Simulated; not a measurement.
# Vanadium, beta-Sn type under revPBE: from relaxation to bulk modulus

What does revPBE give for vanadium in the beta-Sn type structure? We relax it, solve it on a dense k-mesh, then scale the cell to 7 volumes from 88 to 112 % of the relaxed one and try a fit of the equation of state. Spin polarisation is left out. The k-meshes are 14×14×9 for the relaxation; 24×24×21 for the dense run; 16×16×14 for the volumes.

Program: an electronic-structure code. Level of theory: DFT revPBE, plane waves (420 eV) with PAW, scalar-relativistic; the PAW data stem from PBE, with regenerated cores. These are calculated values, not measurements.

### 1 The starting structure

The structure is tetragonal, space group I4_1/amd (No. 141). The conventional cell has a = 4.738 Å, b = 4.738 Å, c = 2.587 Å, α = 90.00°, β = 90.00°, γ = 90.00°. V (site symmetry -4m2) has 6 V at 2.46 to 2.59 Å as nearest neighbours.

Structure file:

```
CELL_PARAMETERS angstrom
-2.36898 2.36898 1.29346
2.36898 -2.36898 1.29346
2.36898 2.36898 -1.29346
ATOMIC_POSITIONS crystal
V 0.00000 0.00000 0.00000
V 0.75000 0.25000 0.50000
```

### 2 Relaxing cell and atoms

File input.yaml:

```yaml
crystal:
  lattice:
    - [-2.3689760777, 2.3689760777, 1.2934609384]
    - [2.3689760777, -2.3689760777, 1.2934609384]
    - [2.3689760777, 2.3689760777, -1.2934609384]
  atoms:
    - { symbol: V, position: [0.0, 0.0, 0.0] }
    - { symbol: V, position: [0.75, 0.25, 0.5] }
hamiltonian:
  xc: revpbe
  pseudopotentials:
    kind: paw
    paw:
      V: "pseudopotentials/V.paw"
basis:
  ecutwfc: 420
  fft_grid_basis: typed
kpoints:
  mp_grid: { grid: [14, 14, 9], shift: [0, 0, 0] }
magnetization:
  spin_polarized: false
scf:
  occupations: { method: fermi_dirac, width: 0.1 }
relax:
  max_steps: 60
  f_tol: 0.01
  cell: {}
output:
  write_density: true
  write_potential: true
  elf: true
  volumetric_format: npy
```

Standard output:

```text
Warning: crystal.symmetry: narrowed to the stabiliser of the k-point mesh — unitary ops 16 → 4; excluded 12 operations that carry a point of the 14×14×9 mesh (shift [0, 0, 0]) off the mesh (the run samples exactly the mesh kpoints.mp_grid names, as under crystal.symmetry.detect: false, and its converged state has the mesh's symmetry, not the crystal's; ε∞, the Born charges and the force constants of a linear response (`dielectric:` by the response, `phonons.method: dfpt`) are averaged over those of the crystal's operations that the state keeps within a tolerance, where `mesh_tensors`, `unaveraged_element` or `gamma_mean_max_change_ev_ang2` stands beside them; a row that `dielectric.field_direction` solves alone is averaged likewise, with nothing beside; a Γ-centred mesh of equal divisions is mapped onto itself by every operation and keeps the whole group, as does a half-shifted one under kpoints.further_shifts: images)
Warning: RAYON_NUM_THREADS=2 ignored (pool sized by the plan → 2); use --threads N
Engine: dft, x86_64-unknown-linux-gnu
Pseudopotentials: kind: paw
Pseudopotential: V, paw, valence charge 13, recommended cutoff 420 eV (normal), <dir>
Functional definition: revPBE
  parameter kappa = 1.245
  parameter beta = 0.06672455060314922
  exchange = pbe_x(kappa = kappa, mu = beta*pi^2/3)
  correlation = pbe_c(beta = beta)
Crystal: 2 atoms, lattice volume = 29.036 Å³
Basis set: ecut = 420 eV, 541 PW (Γ), exchange–correlation on 50×50×50 points (8 copies of the dense FFT grid, shifted against one another)
Bands: 17, of which v1, the nominal top of the filled ones, is band 13 counted from 1 (12 counted from 0)
Symmetry: 4 space group operations
k-points: 477 of 1764
Non-local potential: V, projectors of the file, l = 0: 3, l = 1: 2, l = 2: 3, l = 3: 1
PAW form: soft (Blöchl's): semilocal exchange-correlation on the pseudo side does not see the compensation charge
PAW frozen core: V, regenerated for the run's functional, and the local potential with it (the file was generated under x = pbe(κ = 0.804, μ = 0.2195149727645171), c = pbe(β = 0.06672455060314922))
PAW one-centre angular grid: V, 590 points (default); XC on 64 Gauss nodes
Initial density: superposition of atomic densities (neutral atoms: chi_scale 0, normalization atom), corrected by the library's trained network
Initial wavefunctions: pseudopotential atomic-orbital guess
Functional: x = revpbe(κ = 1.245, μ = 0.2195149727645171), c = pbe(β = 0.06672455060314922)
SCF iter   1: F=—  HF=-5830.214755 eV  |F-HF|=—  |Δ(HF+E_count)|=         —  Δρ=7.36e-3  dr2=9.94e-3  ethr=1.77e-3  ⟨swp⟩=3.8  Hψ=29491  notcnv=0
preconditioner: auto → none  [metal: Δε(μ)=0.007 eV  Ē_g=3.236 eV  σ=0.100 eV  W_gap=0.02  n_scr=8 (ndim 8)  ℏωp=21.8 eV  f_vac=0.000  D(μ)=2.46/eV (n_scr^D=36)  sad-step TF]
SCF iter   2: F=—  HF=-5830.213619 eV  |F-HF|=—  |Δ(HF+E_count)|=   1.14e-3  Δρ=3.53e-3  dr2=2.15e-3  ethr=3.82e-5  ⟨swp⟩=1.0  Hψ=11936  notcnv=0
SCF iter   3: F=—  HF=-5830.213426 eV  |F-HF|=—  |Δ(HF+E_count)|=   1.93e-4  Δρ=5.70e-4  dr2=5.05e-5  ethr=8.25e-6  ⟨swp⟩=2.1  Hψ=10433  notcnv=0
SCF iter   4: F=—  HF=-5830.213432 eV  |F-HF|=—  |Δ(HF+E_count)|=   5.36e-6  Δρ=1.36e-4  dr2=3.89e-6  ethr=1.94e-7  ⟨swp⟩=2.7  Hψ=15155  notcnv=0
SCF iter   5: F=—  HF=-5830.213432 eV  |F-HF|=—  |Δ(HF+E_count)|=   7.82e-8  Δρ=3.16e-5  dr2=1.76e-7  ethr=1.49e-8  ⟨swp⟩=2.1  Hψ=10799  notcnv=0
SCF iter   6: F=-5830.213432 eV  HF=-5830.213432 eV  |F-HF|=1.15e-8  |Δ(HF+E_count)|=   3.32e-8  Δρ=6.55e-6  dr2=1.53e-8  ethr=3.85e-10  ⟨swp⟩=6.2  Hψ=39199  notcnv=0
SCF 1 converged in 6 iterations: F = -5830.213432 eV  dr2 = 1.53e-8
relax step   1: F+E_penalty+E_count = -5830.21343177 eV  Δ(F+E_penalty+E_count) = +0.000e0 eV  max|allowed force component| = 4.749e-4 eV/Å  Δτ_max = 0.0000 Å  P = -2.132 GPa  Ω = 29.036 Å³  (6 SCF iters, dr2 threshold 1.00e-7 eV, accepted)
Crystal: 2 atoms, lattice volume = 28.668 Å³
Initial density: handed on by an earlier stage of this run
Initial wavefunctions: those handed on with the density
iter 1 solved again at ethr=3.77e-7 eV; its pass at ethr=3.10e-3 eV (dr2=9.81e-5 eV) is discarded
SCF iter   1: F=—  HF=-5830.217349 eV  |F-HF|=—  |Δ(HF+E_count)|=         —  Δρ=7.55e-4  dr2=1.14e-4  ethr=3.77e-7  ⟨swp⟩=1.7  Hψ=51432  notcnv=0
preconditioner: auto → none  [metal: Δε(μ)=0.003 eV  Ē_g=3.305 eV  σ=0.100 eV  W_gap=0.01  n_scr=8 (ndim 8)  ℏωp=21.9 eV  f_vac=0.000  D(μ)=2.41/eV (n_scr^D=36)]
SCF iter   2: F=—  HF=-5830.217351 eV  |F-HF|=—  |Δ(HF+E_count)|=   2.13e-6  Δρ=3.17e-4  dr2=9.96e-6  ethr=3.77e-7  ⟨swp⟩=2.8  Hψ=15337  notcnv=0
SCF iter   3: F=—  HF=-5830.217362 eV  |F-HF|=—  |Δ(HF+E_count)|=   1.10e-5  Δρ=1.05e-4  dr2=7.87e-7  ethr=3.83e-8  ⟨swp⟩=2.1  Hψ=11288  notcnv=0
iter 4 did not close the SCF: its close was put off for the readings that it lacked (scf_convergence_deferred on its scf_iter line)
SCF iter   4: F=-5830.217364 eV  HF=-5830.217364 eV  |F-HF|=2.54e-8  |Δ(HF+E_count)|=   2.34e-6  Δρ=2.99e-5  dr2=1.57e-7  ethr=3.03e-9  ⟨swp⟩=2.0  Hψ=14475  notcnv=0
iter 5 did not close the SCF: its close was put off for the readings that it lacked (scf_convergence_deferred on its scf_iter line)
SCF iter   5: F=-5830.217364 eV  HF=-5830.217364 eV  |F-HF|=6.70e-10  |Δ(HF+E_count)|=   2.38e-8  Δρ=2.70e-6  dr2=1.16e-9  ethr=6.04e-10  ⟨swp⟩=2.0  Hψ=10410  notcnv=0
SCF iter   6: F=-5830.217364 eV  HF=-5830.217364 eV  |F-HF|=6.37e-12  |Δ(HF+E_count)|=  4.63e-10  Δρ=2.56e-7  dr2=1.36e-11  ethr=4.45e-12  ⟨swp⟩=3.2  Hψ=35458  notcnv=0
SCF 2 converged in 6 iterations: F = -5830.217364 eV  dr2 = 1.36e-11
relax step   2: F+E_penalty+E_count = -5830.21736406 eV  Δ(F+E_penalty+E_count) = -3.932e-3 eV  max|allowed force component| = 6.127e-4 eV/Å  Δτ_max = 0.0000 Å  P = -0.371 GPa  Ω = 28.668 Å³  energy of the carried Pulay correction = +2.490e-4 eV  (6 SCF iters, dr2 threshold 2.00e-7 eV, accepted)
Crystal: 2 atoms, lattice volume = 28.556 Å³
iter 1 solved again at ethr=4.59e-7 eV; its pass at ethr=3.10e-3 eV (dr2=1.19e-4 eV) is discarded
SCF iter   1: F=—  HF=-5830.218338 eV  |F-HF|=—  |Δ(HF+E_count)|=         —  Δρ=8.44e-4  dr2=1.68e-4  ethr=4.59e-7  ⟨swp⟩=2.0  Hψ=50550  notcnv=0
preconditioner: auto → none  [metal: Δε(μ)=0.002 eV  Ē_g=3.316 eV  σ=0.100 eV  W_gap=0.00  n_scr=8 (ndim 8)  ℏωp=22.0 eV  f_vac=0.000  D(μ)=2.40/eV (n_scr^D=36)]
SCF iter   2: F=—  HF=-5830.218302 eV  |F-HF|=—  |Δ(HF+E_count)|=   3.65e-5  Δρ=3.22e-4  dr2=1.67e-5  ethr=4.59e-7  ⟨swp⟩=2.2  Hψ=10435  notcnv=0
SCF iter   3: F=—  HF=-5830.218303 eV  |F-HF|=—  |Δ(HF+E_count)|=   7.47e-7  Δρ=6.47e-5  dr2=3.10e-7  ethr=6.41e-8  ⟨swp⟩=2.2  Hψ=9808  notcnv=0
iter 4 did not close the SCF: its close was put off for the readings that it lacked (scf_convergence_deferred on its scf_iter line)
SCF iter   4: F=-5830.218303 eV  HF=-5830.218303 eV  |F-HF|=4.46e-8  |Δ(HF+E_count)|=   3.10e-7  Δρ=1.75e-5  dr2=7.65e-8  ethr=1.19e-9  ⟨swp⟩=2.6  Hψ=15428  notcnv=0
iter 5 did not close the SCF: its close was put off for the readings that it lacked (scf_convergence_deferred on its scf_iter line)
SCF iter   5: F=-5830.218303 eV  HF=-5830.218303 eV  |F-HF|=1.08e-9  |Δ(HF+E_count)|=   1.18e-8  Δρ=3.63e-6  dr2=1.30e-9  ethr=2.94e-10  ⟨swp⟩=2.4  Hψ=12158  notcnv=0
SCF iter   6: F=-5830.218303 eV  HF=-5830.218303 eV  |F-HF|=1.55e-10  |Δ(HF+E_count)|=   1.30e-9  Δρ=7.44e-7  dr2=1.66e-10  ethr=5.02e-12  ⟨swp⟩=3.5  Hψ=37746  notcnv=0
SCF 3 converged in 6 iterations: F = -5830.218303 eV  dr2 = 1.66e-10
relax step   3: F+E_penalty+E_count = -5830.21830284 eV  Δ(F+E_penalty+E_count) = -9.388e-4 eV  max|allowed force component| = 1.132e-3 eV/Å  Δτ_max = 0.0001 Å  P = +0.139 GPa  Ω = 28.556 Å³  energy of the carried Pulay correction = +3.295e-4 eV  (6 SCF iters, dr2 threshold 2.00e-7 eV, accepted)
[... from here on, the SCF cycles and remarks between the steps are left out ...]
relax step   4: F+E_penalty+E_count = -5830.21868078 eV  Δ(F+E_penalty+E_count) = -3.779e-4 eV  max|allowed force component| = 1.429e-3 eV/Å  Δτ_max = 0.0001 Å  P = +0.013 GPa  Ω = 28.576 Å³  energy of the carried Pulay correction = +3.174e-4 eV  (6 SCF iters, dr2 threshold 2.00e-7 eV, accepted)
relax step   5: F+E_penalty+E_count = -5830.29821479 eV  Δ(F+E_penalty+E_count) = -7.953e-2 eV  max|allowed force component| = 1.347e-3 eV/Å  Δτ_max = 0.0003 Å  P = +0.231 GPa  Ω = 28.408 Å³  energy of the carried Pulay correction = +4.352e-4 eV  (6 SCF iters, dr2 threshold 2.00e-7 eV, accepted)
relax step   6: F+E_penalty+E_count = -5830.48245264 eV  Δ(F+E_penalty+E_count) = -1.842e-1 eV  max|allowed force component| = 2.338e-3 eV/Å  Δτ_max = 0.0001 Å  P = +0.453 GPa  Ω = 28.094 Å³  energy of the carried Pulay correction = +6.508e-4 eV  (6 SCF iters, dr2 threshold 2.00e-7 eV, accepted)
relax step   7: F+E_penalty+E_count = -5830.67328190 eV  Δ(F+E_penalty+E_count) = -1.908e-1 eV  max|allowed force component| = 2.717e-3 eV/Å  Δτ_max = 0.0004 Å  P = +1.280 GPa  Ω = 27.654 Å³  energy of the carried Pulay correction = +9.492e-4 eV  (6 SCF iters, dr2 threshold 2.00e-7 eV, accepted)
relax step   8: F+E_penalty+E_count = -5830.77740749 eV  Δ(F+E_penalty+E_count) = -1.041e-1 eV  max|allowed force component| = 4.584e-3 eV/Å  Δτ_max = 0.0006 Å  P = +1.644 GPa  Ω = 27.350 Å³  energy of the carried Pulay correction = +1.147e-3 eV  (6 SCF iters, dr2 threshold 2.00e-7 eV, accepted)
relax step   9: F+E_penalty+E_count = -5830.80977259 eV  Δ(F+E_penalty+E_count) = -3.237e-2 eV  max|allowed force component| = 2.081e-3 eV/Å  Δτ_max = 0.0005 Å  P = -1.551 GPa  Ω = 27.540 Å³  energy of the carried Pulay correction = +9.903e-4 eV  (6 SCF iters, dr2 threshold 2.00e-7 eV, accepted)
relax step  10: F+E_penalty+E_count = -5830.81230479 eV  Δ(F+E_penalty+E_count) = -2.532e-3 eV  max|allowed force component| = 1.306e-3 eV/Å  Δτ_max = 0.0006 Å  P = +0.432 GPa  Ω = 27.197 Å³  energy of the carried Pulay correction = +1.233e-3 eV  (6 SCF iters, dr2 threshold 2.00e-7 eV, accepted)
relax step  11: F+E_penalty+E_count = -5830.81234702 eV  Δ(F+E_penalty+E_count) = -4.223e-5 eV  max|allowed force component| = 3.327e-4 eV/Å  Δτ_max = 0.0003 Å  P = -0.009 GPa  Ω = 27.261 Å³  energy of the carried Pulay correction = +1.188e-3 eV  (6 SCF iters, dr2 threshold 2.00e-7 eV, accepted)
relax step  12: F+E_penalty+E_count = -5830.88134701 eV  Δ(F+E_penalty+E_count) = -6.900e-2 eV  max|allowed force component| = 5.765e-4 eV/Å  Δτ_max = 0.0000 Å  P = +3.447 GPa  Ω = 27.261 Å³  stress off target by 9.64e0 GPa  SCF on the basis re-selected at this cell (its energy is not comparable with the rows above)  (9 SCF iters)
relax step  13: F+E_penalty+E_count = -5830.93563742 eV  Δ(F+E_penalty+E_count) = -5.429e-2 eV  max|allowed force component| = 1.291e-2 eV/Å  Δτ_max = 0.0008 Å  P = +2.859 GPa  Ω = 27.342 Å³  energy of the carried Pulay correction = +2.018e-5 eV  (6 SCF iters, dr2 threshold 2.00e-7 eV, accepted)
relax step  14: F+E_penalty+E_count = -5830.95722140 eV  Δ(F+E_penalty+E_count) = -2.158e-2 eV  max|allowed force component| = 7.564e-3 eV/Å  Δτ_max = 0.0018 Å  P = +0.966 GPa  Ω = 27.629 Å³  energy of the carried Pulay correction = -1.247e-4 eV  (6 SCF iters, dr2 threshold 2.00e-7 eV, accepted)
relax step  15: F+E_penalty+E_count = -5830.95809103 eV  Δ(F+E_penalty+E_count) = -8.696e-4 eV  max|allowed force component| = 1.240e-3 eV/Å  Δτ_max = 0.0006 Å  P = -0.329 GPa  Ω = 27.830 Å³  energy of the carried Pulay correction = -2.808e-4 eV  (6 SCF iters, dr2 threshold 2.00e-7 eV, accepted)
relax step  16: F+E_penalty+E_count = -5830.95833758 eV  Δ(F+E_penalty+E_count) = -2.465e-4 eV  max|allowed force component| = 1.688e-4 eV/Å  Δτ_max = 0.0000 Å  P = -0.054 GPa  Ω = 27.781 Å³  energy of the carried Pulay correction = -2.479e-4 eV  (6 SCF iters, dr2 threshold 2.00e-7 eV, accepted)
relax step  17: F+E_penalty+E_count = -5830.95836897 eV  Δ(F+E_penalty+E_count) = -3.139e-5 eV  max|allowed force component| = 1.702e-4 eV/Å  Δτ_max = 0.0000 Å  P = -0.003 GPa  Ω = 27.771 Å³  energy of the carried Pulay correction = -2.412e-4 eV  (6 SCF iters, dr2 threshold 6.84e-8 eV, accepted)
relax step  18: F+E_penalty+E_count = -5830.95967394 eV  Δ(F+E_penalty+E_count) = -1.305e-3 eV  max|allowed force component| = 1.666e-4 eV/Å  Δτ_max = 0.0000 Å  P = +0.098 GPa  Ω = 27.771 Å³  stress off target by 3.18e-1 GPa  SCF on the basis re-selected at this cell (its energy is not comparable with the rows above)  (7 SCF iters)
relax step  19: F+E_penalty+E_count = -5830.95972741 eV  Δ(F+E_penalty+E_count) = -5.347e-5 eV  max|allowed force component| = 1.400e-3 eV/Å  Δτ_max = 0.0001 Å  P = +0.010 GPa  Ω = 27.787 Å³  energy of the carried Pulay correction = -7.591e-6 eV  (6 SCF iters, dr2 threshold 2.00e-7 eV, accepted)
iter 1 solved again at ethr=5.38e-10 eV; its pass at ethr=3.10e-3 eV (dr2=1.40e-7 eV) is discarded
SCF iter   1: F=—  HF=-5830.959730 eV  |F-HF|=—  |Δ(HF+E_count)|=         —  Δρ=6.57e-5  dr2=2.52e-8  ethr=5.38e-10  ⟨swp⟩=3.0  Hψ=53936  notcnv=0
preconditioner: auto → none  [metal: Δε(μ)=0.004 eV  Ē_g=3.329 eV  σ=0.100 eV  W_gap=0.01  n_scr=4 (ndim 8)  ℏωp=22.3 eV  f_vac=0.000  D(μ)=2.84/eV (n_scr^D=32)]
SCF iter   2: F=—  HF=-5830.959736 eV  |F-HF|=—  |Δ(HF+E_count)|=   6.15e-6  Δρ=3.29e-5  dr2=6.26e-9  ethr=9.69e-11  ⟨swp⟩=1.4  Hψ=9472  notcnv=0
SCF iter   3: F=—  HF=-5830.959737 eV  |F-HF|=—  |Δ(HF+E_count)|=   6.23e-7  Δρ=8.88e-7  dr2=3.01e-10  ethr=2.41e-11  ⟨swp⟩=1.0  Hψ=8109  notcnv=0
iter 4 did not close the SCF: its close was put off for the readings that it lacked (scf_convergence_deferred on its scf_iter line)
SCF iter   4: F=-5830.959737 eV  HF=-5830.959737 eV  |F-HF|=1.09e-11  |Δ(HF+E_count)|=  1.64e-11  Δρ=2.21e-7  dr2=1.73e-11  ethr=1.16e-12  ⟨swp⟩=2.0  Hψ=11011  notcnv=0
iter 5 did not close the SCF: its close was put off for the readings that it lacked (scf_convergence_deferred on its scf_iter line)
SCF iter   5: F=-5830.959737 eV  HF=-5830.959737 eV  |F-HF|=9.09e-13  |Δ(HF+E_count)|=  9.09e-13  Δρ=9.27e-8  dr2=1.12e-12  ethr=1.00e-12  ⟨swp⟩=1.0  Hψ=8109  notcnv=0
iter 6 did not close the SCF: its close was put off for the readings that it lacked (scf_convergence_deferred on its scf_iter line)
SCF iter   6: F=-5830.959737 eV  HF=-5830.959737 eV  |F-HF|=0.00e0  |Δ(HF+E_count)|=  9.09e-13  Δρ=3.10e-8  dr2=1.09e-13  ethr=1.00e-12  ⟨swp⟩=1.0  Hψ=8109  notcnv=0
iter 7 did not close the SCF: its close was put off for the readings that it lacked (scf_convergence_deferred on its scf_iter line)
SCF iter   7: F=-5830.959737 eV  HF=-5830.959737 eV  |F-HF|=9.09e-13  |Δ(HF+E_count)|=    0.00e0  Δρ=1.83e-9  dr2=4.59e-16  ethr=1.00e-12  ⟨swp⟩=1.0  Hψ=8109  notcnv=0
SCF iter   8: F=-5830.959737 eV  HF=-5830.959737 eV  |F-HF|=9.09e-13  |Δ(HF+E_count)|=  9.09e-13  Δρ=5.03e-10  dr2=1.49e-17  ethr=1.00e-12  ⟨swp⟩=1.1  Hψ=18198  notcnv=0
SCF 20 converged in 8 iterations: F = -5830.959737 eV  dr2 = 1.49e-17
relax step  20: F+E_penalty+E_count = -5830.95973683 eV  Δ(F+E_penalty+E_count) = -9.416e-6 eV  max|allowed force component| = 1.393e-3 eV/Å  Δτ_max = 0.0000 Å  P = +0.009 GPa  Ω = 27.787 Å³  stress off target by 1.61e-2 GPa  SCF on the basis re-selected at this cell (its energy is not comparable with the rows above)  (8 SCF iters)
basis re-selected at this cell: Δ(F+E_penalty+E_count) = -9.416e-6 eV, ΔP = -0.001 GPa vs the last step (what re-selecting the basis moved, of the pressure what is left beyond the Pulay correction that the steps carried, after the strain that the cell walked since its last selection, with what the two solves' SCF thresholds leave and, on support functions, any second-order correction that the steps lacked; it is no measure of the basis error at this ecutwfc). This SCF's stress stands 1.61e-2 GPa from its target on what of the cell is left free (relax.cell.stress_tol is 5.00e-2 GPa) and its largest allowed force component is 1.39e-3 eV/Å (relax.f_tol is 1.00e-2 eV/Å): within both
SCF converged after 8 iterations
Free energy (F): -5830.959737 eV
Harris-Foulkes:  -5830.959737 eV  (|F-HF|=9.09e-13)
Internal energy: -5830.865804 eV  (E = F + TS)
E sigma→0 (E₀):  -5830.912770 eV
Entropy (-TS):   -0.093933 eV (-46.967 meV/atom)
Fermi energy:    16.174514 eV
--- Per-component energies (eV) ---
  E_band       = -303.149960
  E_kinetic    = 671.762300
  E_local      = -1841.124855  (includes V_loc(G=0)·N_el)
  E_nonlocal   = -92.587128
  E_hartree    = 841.910314
  E_xc         = -260.820245
  E_vxc        = -330.206847  (∫ρ·V_xc dr)
  E_paw        = -2231.581123  (= ΣΔE_a)
  E_vpaw       = -394.814580  (= ΣTr[D̂ρ^β])
  E_aug_tail   = 0.000524  (compensation charges beyond the density's cutoff)
  E_ewald      = -2918.350923
  E_core_change = -0.074666  (= ΣΔE_core)
  E_smearing   = -0.093933  (= −TS)
  E_closure    = 0.000000  (closes the sum)
  Σ components = -5830.959737   (vs F -5830.959737, Δ=0.00e0)
--- Forces (eV/Å), atoms counted from 1 ---
  atom   1  V      0.00139333    -0.00139333     0.00000000
  atom   2  V     -0.00139333     0.00139333    -0.00000000
  max |Σ_I F_I| component: 0.00e0 eV/Å
--- Stress (GPa, compression-positive) ---
        0.013161      -0.000417       0.005237
       -0.000417       0.013161       0.005237
        0.005237       0.005237      -0.000439
  P = ⅓ Tr σ = 0.0086 GPa (0.086 kbar)
--- Band table (eV; the first three rows and the last of 477) ---
  k-point 0: bands = ["-47.8022", "-47.6514", "-21.9374", "-21.3173", "-21.1627", "-21.1469", "-20.9231", "-20.9208", "9.5126", "13.0086", "15.5644", "15.5809", "16.8110", "16.9063", "16.9139", "17.8619", "17.8619"]
  k-point 1: bands = ["-47.7893", "-47.6473", "-21.9071", "-21.3716", "-21.2273", "-21.1662", "-20.9287", "-20.9286", "9.8653", "13.3060", "15.4025", "15.4662", "16.2452", "16.6741", "17.0393", "18.0350", "18.0379"]
  k-point 2: bands = ["-47.7547", "-47.6386", "-21.8224", "-21.5063", "-21.3907", "-21.2219", "-20.9483", "-20.9438", "10.8424", "14.0405", "15.0017", "15.1980", "15.4172", "16.0827", "17.5262", "18.5010", "18.5056"]
  k-point 476: bands = ["-47.6557", "-47.6556", "-21.8788", "-21.8788", "-21.3187", "-21.3186", "-20.9924", "-20.9923", "12.9421", "12.9423", "14.6265", "14.6269", "17.0051", "17.0056", "18.5380", "18.5390", "19.4449"]
--- Relaxed structure (17 steps of the walk, 17 accepted, 3 SCFs on fresh bases) ---
  F+E_penalty+E_count = -5830.95973683 eV   max|allowed force component| = 1.393e-3 eV/Å   (the final SCF, on the basis selected at the relaxed cell)
  cell:  # Å, volume = 27.7869 Å³
    - [-3.174117133429331, 3.173441032074939, 1.2393556734638276]
    - [3.173441032074939, -3.174117133429331, 1.2393556734638276]
    - [1.7664036841891895, 1.7664036841891895, -1.2405939543326998]
  atoms:
    - { symbol: V, position: [1.8068448898591842e-5, -1.8068448898591845e-5, -6.776264600078016e-21] }
    - { symbol: V, position: [0.7499819315511012, 0.2500180684488987, 0.49999999999999983] }
```

Run time: 2.6 min. Hardware: 2 threads of Intel Xeon Platinum 8488C (Sapphire Rapids), shared host; peak memory 0.59 GiB.

The walk, from the log:

```csv
step,energy change (meV/atom),largest force (eV/Å),pressure (GPa),volume (Å³/atom)
1,0.00,0.0005,-2.13,14.518
2,-1.97,0.0006,-0.37,14.334
3,-2.44,0.0011,0.14,14.278
4,-2.62,0.0014,0.01,14.288
5,-42.39,0.0013,0.23,14.204
6,-134.51,0.0023,0.45,14.047
7,-229.93,0.0027,1.28,13.827
8,-281.99,0.0046,1.64,13.675
9,-298.17,0.0021,-1.55,13.770
10,-299.44,0.0013,0.43,13.598
11,-299.46,0.0003,-0.01,13.630
12,-333.96,0.0006,3.45,13.630
13,-361.10,0.0129,2.86,13.671
14,-371.89,0.0076,0.97,13.814
15,-372.33,0.0012,-0.33,13.915
16,-372.45,0.0002,-0.05,13.891
17,-372.47,0.0002,0.00,13.886
18,-373.12,0.0002,0.10,13.886
19,-373.15,0.0014,0.01,13.893
20,-373.15,0.0014,0.01,13.893
```

Steps that repeat a cell are solved on a basis chosen anew, so their changes of energy are no gain of the relaxation.

The cell of the run, before and after:

|  | before | after | change |
| --- | --- | --- | --- |
| a (Å) | 3.591 | 4.656 | +29.7 % |
| b (Å) | 3.591 | 4.656 | +29.7 % |
| c (Å) | 3.591 | 2.789 | -22.3 % |
| α (°) | 97.45 | 96.80 | -0.7 % |
| β (°) | 97.45 | 96.80 | -0.7 % |
| γ (°) | 137.78 | 149.13 | +8.2 % |
| volume (Å³/atom) | 14.518 | 13.893 | -4.3 % |
| shortest distance (Å) | 2.456 | 2.479 | +0.9 % |
| space group (spins left aside) | I4_1/amd | Fddd | changed |

(Continued in part 2 of 2.)
